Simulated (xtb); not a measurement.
**One shape, several levels: doublet C3H6FIn+**

Aim: a comparison of 3 runs (GFN2-xTB, GFN0-xTB, GFN1-xTB) of doublet C3H6FIn+. 

Program for the calculation: xtb 6.7.1.

14 further runs of the same task are left out: 14 set aside as unsound or not needed.

### Step 1. The system as given

C3H6FIn+: 11 atoms, total charge +1, spin state doublet. SMILES of the parent species: `C=[C](F)[InH][CH3]`. Geometry: a GFN2-xTB relaxation, a rough one for these elements and not checked as a minimum. This is one conformer, not always the lowest. That shape belongs to the parent species and isn't relaxed for this state.

Bond lengths: C1–C2 1.319 Å, C2–F3 1.375 Å, C2–In4 2.217 Å, In4–C5 2.224 Å, C1–H6 1.079 Å, C1–H7 1.082 Å, In4–H8 1.760 Å, C5–H9 1.090 Å, C5–H10 1.090 Å, C5–H11 1.090 Å. Some angles: C1–C2–F3 118.9°, C1–C2–In4 130.9°, F3–C2–In4 110.2°, C2–In4–C5 122.5°, C2–C1–H6 119.0°, C2–C1–H7 123.0°, C2–In4–H8 111.0°, C5–In4–H8 126.5°, In4–C5–H9 107.7°, In4–C5–H10 110.0°.

### Step 2. Energy and gradient at GFN2-xTB (run 1)

Input file input.inp:

```
$chrg 1
$spin 1
$end
```

Input file geom.xyz:

```xyz
11

C     -0.93383000    -0.13437000     2.48643000
C     -0.23651000    -0.37548000     1.39254000
F      0.77104000    -1.31031000     1.43840000
In    -0.37511000     0.50141000    -0.63881000
C      1.06665000     0.00356000    -2.25717000
H     -1.72550000     0.59840000     2.45147000
H     -0.74992000    -0.63967000     3.42545000
H     -1.73677000     1.60992000    -0.75404000
H      1.98470000    -0.34885000    -1.78664000
H      0.66042000    -0.78614000    -2.88909000
H      1.27483000     0.88152000    -2.86852000
```

Launch:

```console
$ xtb geom.xyz --json --gfn 2 -I input.inp --grad > out.txt 2> xtb.err
```

What it wrote:

```text
* xtb version 6.7.1
[...]
          :  # basis functions                  32          :
[...]
          :  # electrons                        27          :
[...]
          :  Hamiltonian                  GFN2-xTB          :
[...]
          :  net charge                          1          :
          :  unpaired electrons                  1          :
[...]
   *** convergence criteria satisfied after 21 iterations ***
[...]
         ::                     SUMMARY                     ::
         :::::::::::::::::::::::::::::::::::::::::::::::::::::
         :: total energy             -14.850137118133 Eh    ::
         :: gradient norm              0.070971269683 Eh/a0 ::
         :: HOMO-LUMO gap              4.029098063563 eV    ::
         ::.................................................::
         :: SCC energy               -15.007605652423 Eh    ::
         :: -> isotropic ES            0.102827023860 Eh    ::
         :: -> anisotropic ES         -0.015345257994 Eh    ::
         :: -> anisotropic XC          0.005241008703 Eh    ::
         :: -> dispersion             -0.004438007528 Eh    ::
         :: repulsion energy           0.157468534290 Eh    ::
         :: add. restraining           0.000000000000 Eh    ::
         :: total charge               1.000000000002 e     ::
         :::::::::::::::::::::::::::::::::::::::::::::::::::::
[...]
        14        1.2241           -0.5910588             -16.0835 (HOMO)
        15                         -0.4429921             -12.0544 (LUMO)
[...]
     #   Z          covCN         q      C6AA      α(0)
     1   6 C        2.851    -0.070    29.730     8.937
     2   6 C        2.611     0.132    25.115     8.196
     3   9 F        0.813    -0.102    10.272     3.786
     4  49 In       2.631     0.339   268.858    31.030
     5   6 C        3.620    -0.138    23.680     7.017
     6   1 H        0.926     0.153     1.369     1.829
     7   1 H        0.925     0.187     1.167     1.689
     8   1 H        0.891     0.058     2.228     2.336
     9   1 H        0.925     0.149     1.395     1.847
    10   1 H        0.925     0.144     1.430     1.870
    11   1 H        0.925     0.147     1.413     1.859
[...]
          | TOTAL ENERGY              -14.850137118133 Eh   |
          | GRADIENT NORM               0.070971269683 Eh/α |
          | HOMO-LUMO GAP               4.029098063563 eV   |
           -------------------------------------------------
[...]
```

Standard error:

```text
normal termination of xtb
```

It took 0.021 s on 1 thread of AMD EPYC 9R45 (Zen 5), shared host.

### Step 3. Energy and forces at GFN0-xTB (run 2)

Input file coord:

```
$coord angs
    -0.9338300    -0.1343700     2.4864300  C
    -0.2365100    -0.3754800     1.3925400  C
     0.7710400    -1.3103100     1.4384000  F
    -0.3751100     0.5014100    -0.6388100  In
     1.0666500     0.0035600    -2.2571700  C
    -1.7255000     0.5984000     2.4514700  H
    -0.7499200    -0.6396700     3.4254500  H
    -1.7367700     1.6099200    -0.7540400  H
     1.9847000    -0.3488500    -1.7866400  H
     0.6604200    -0.7861400    -2.8890900  H
     1.2748300     0.8815200    -2.8685200  H
$end
```

Launch:

```console
$ xtb -c 1 -u 1 --grad --gfn 0 -P 1 -- coord | tee xtb.out
```

What it wrote:

```text
* xtb version 6.7.1
[...]
          :  # basis functions                  38          :
[...]
          :  # electrons                        27          :
[...]
 Zeroth order Hamiltonian       ...        0 min,  0.000 sec ( 15.788%)
[...]
         ::                     SUMMARY                     ::
         :::::::::::::::::::::::::::::::::::::::::::::::::::::
         :: total energy             -13.024538209371 Eh    ::
         :: gradient norm              0.108565307732 Eh/a0 ::
         :: HOMO-LUMO gap              3.155555240811 eV    ::
         ::.................................................::
         :: H0 energy                -14.471927312387 Eh    ::
         :: repulsion energy           0.169111517062 Eh    ::
         :: electrostat energy         1.292756146269 Eh    ::
         :: -> Gsolv                   0.000000000000 Eh    ::
         ::    -> Gsasa                0.000000000000 Eh    ::
         ::    -> Gshift               0.000000000000 Eh    ::
         :: dispersion energy         -0.001946656363 Eh    ::
         :: short-range corr.         -0.012531903952 Eh    ::
         :: add. restraining           0.000000000000 Eh    ::
         :: total charge               1.000000000000 e     ::
         :::::::::::::::::::::::::::::::::::::::::::::::::::::
[...]
        14        1.0002           -0.4051508             -11.0247 (HOMO)
        15                         -0.2891863              -7.8692 (LUMO)
[...]
     #   Z          covCN         q      C6AA      α(0)
     1   6 C        2.851    -0.324    39.152    10.223
     2   6 C        2.611     0.219    24.726     8.106
     3   9 F        0.813    -0.174    11.018     3.823
     4  49 In       2.631     0.400   276.274    31.333
     5   6 C        3.620    -0.530    37.459     8.917
     6   1 H        0.926     0.233     0.945     1.520
     7   1 H        0.925     0.288     0.747     1.351
     8   1 H        0.891     0.084     1.947     2.183
     9   1 H        0.925     0.269     0.807     1.405
    10   1 H        0.925     0.268     0.812     1.409
    11   1 H        0.925     0.267     0.816     1.412
[...]
          | TOTAL ENERGY              -13.024538209371 Eh   |
          | GRADIENT NORM               0.108565307732 Eh/α |
          | HOMO-LUMO GAP               3.155555240811 eV   |
           -------------------------------------------------
[...]
```

Standard error:

```text
normal termination of xtb
```

It took 0.021 s on 1 thread of AMD EPYC 9R45 (Zen 5), shared host.

### Step 4. Energy and forces at GFN1-xTB (run 3)

Input file coord:

```
$coord
     -1.764682946959     -0.253922499366      4.698671728053  c
     -0.446939125735     -0.709554365274      2.631519217586  c
      1.457054431131     -2.476127038358      2.718182057662  f
     -0.708855166608      0.947527576149     -1.207175945672  in
      2.015676370832      0.006727425004     -4.265433116722  c
     -3.260722428042      1.130812112976      4.632606902736  h
     -1.417143415379     -1.208801110139      6.473162353599  h
     -3.282019641466      3.042307882558     -1.424929087013  h
      3.750539439545     -0.659230958576     -3.376260283301  h
      1.248012927225     -1.485589295613     -5.459588849395  h
      2.409079555457      1.665831373380     -5.420717183012  h
$end
```

Launch:

```console
$ xtb coord --grad --gfn1 -c 1 --uhf 1 --parallel 1 > xtb.out 2> xtb.err
```

What it wrote:

```text
* xtb version 6.7.1
[...]
          :  # basis functions                  38          :
[...]
          :  # electrons                        27          :
[...]
          :  Hamiltonian                  GFN1-xTB          :
[...]
          :  net charge                          1          :
          :  unpaired electrons                  1          :
[...]
   *** convergence criteria satisfied after 17 iterations ***
[...]
         ::                     SUMMARY                     ::
         :::::::::::::::::::::::::::::::::::::::::::::::::::::
         :: total energy             -15.664145208939 Eh    ::
         :: gradient norm              0.071276082002 Eh/a0 ::
         :: HOMO-LUMO gap              4.569694844467 eV    ::
         ::.................................................::
         :: SCC energy               -15.817685925035 Eh    ::
         :: -> electrostatic           0.098299081645 Eh    ::
         :: repulsion energy           0.156541891615 Eh    ::
         :: dispersion energy         -0.003001175519 Eh    ::
         :: halogen bond corr.         0.000000000000 Eh    ::
         :: add. restraining           0.000000000000 Eh    ::
         :: total charge               1.000000000021 e     ::
         :::::::::::::::::::::::::::::::::::::::::::::::::::::
[...]
        14        1.0565           -0.5969638             -16.2442 (HOMO)
        15                         -0.4290306             -11.6745 (LUMO)
[...]
     #   Z sym  total        # sym  WBO       # sym  WBO       # sym  WBO
 ---------------------------------------------------------------------------
     1   6 c    3.970 --     2 c    1.952     6 h    0.961     7 h    0.912
     2   6 c    3.665 --     1 c    1.952     3 f    0.977     4 in   0.489
                             8 h    0.105     5 c    0.101
     3   9 f    1.187 --     2 c    0.977
     4  49 in   1.930 --     8 h    0.671     5 c    0.590     2 c    0.489
     5   6 c    3.806 --     9 h    0.967    11 h    0.960    10 h    0.960
                             4 in   0.590     8 h    0.171     2 c    0.101
     6   1 h    0.995 --     1 c    0.961
     7   1 h    0.962 --     1 c    0.912
     8   1 h    0.962 --     4 in   0.671     5 c    0.171     2 c    0.105
     9   1 h    0.993 --     5 c    0.967
    10   1 h    0.992 --     5 c    0.960
    11   1 h    0.991 --     5 c    0.960
[...]
          | TOTAL ENERGY              -15.664145208939 Eh   |
          | GRADIENT NORM               0.071276082002 Eh/α |
          | HOMO-LUMO GAP               4.569694844467 eV   |
           -------------------------------------------------
[...]
```

Standard error:

```text
normal termination of xtb
```

Run time: 0.025 s. Hardware: 1 thread of AMD EPYC 9R45 (Zen 5), shared host.

### Step 5. All runs side by side

```
run     level  energy (Eh)  HOMO energy (eV)  LUMO energy (eV)  dispersion energy (kJ/mol)  wall time
  1  GFN2-xTB   -14.850137            -16.08            -12.05                      -11.65    0.021 s
  2  GFN0-xTB   -13.024538            -11.02             -7.87                       -5.11    0.021 s
  3  GFN1-xTB   -15.664145            -16.24            -11.67                       -7.88    0.025 s
```

### Step 6. Results

| quantity | value |
| --- | --- |
| run 3: total energy | -15.66415 Eh |
| run 3: HOMO energy (partly filled) | -16.24 eV |
| run 3: LUMO energy | -11.67 eV |
| run 3: dispersion energy | -7.88 kJ/mol |
| run 3: largest force on an atom | 2.621 eV/Å |

In words: Force-field and semi-empirical energies have zeros of their own, so their totals don't compare. All runs together took 0.067 s, the longest 0.025 s.
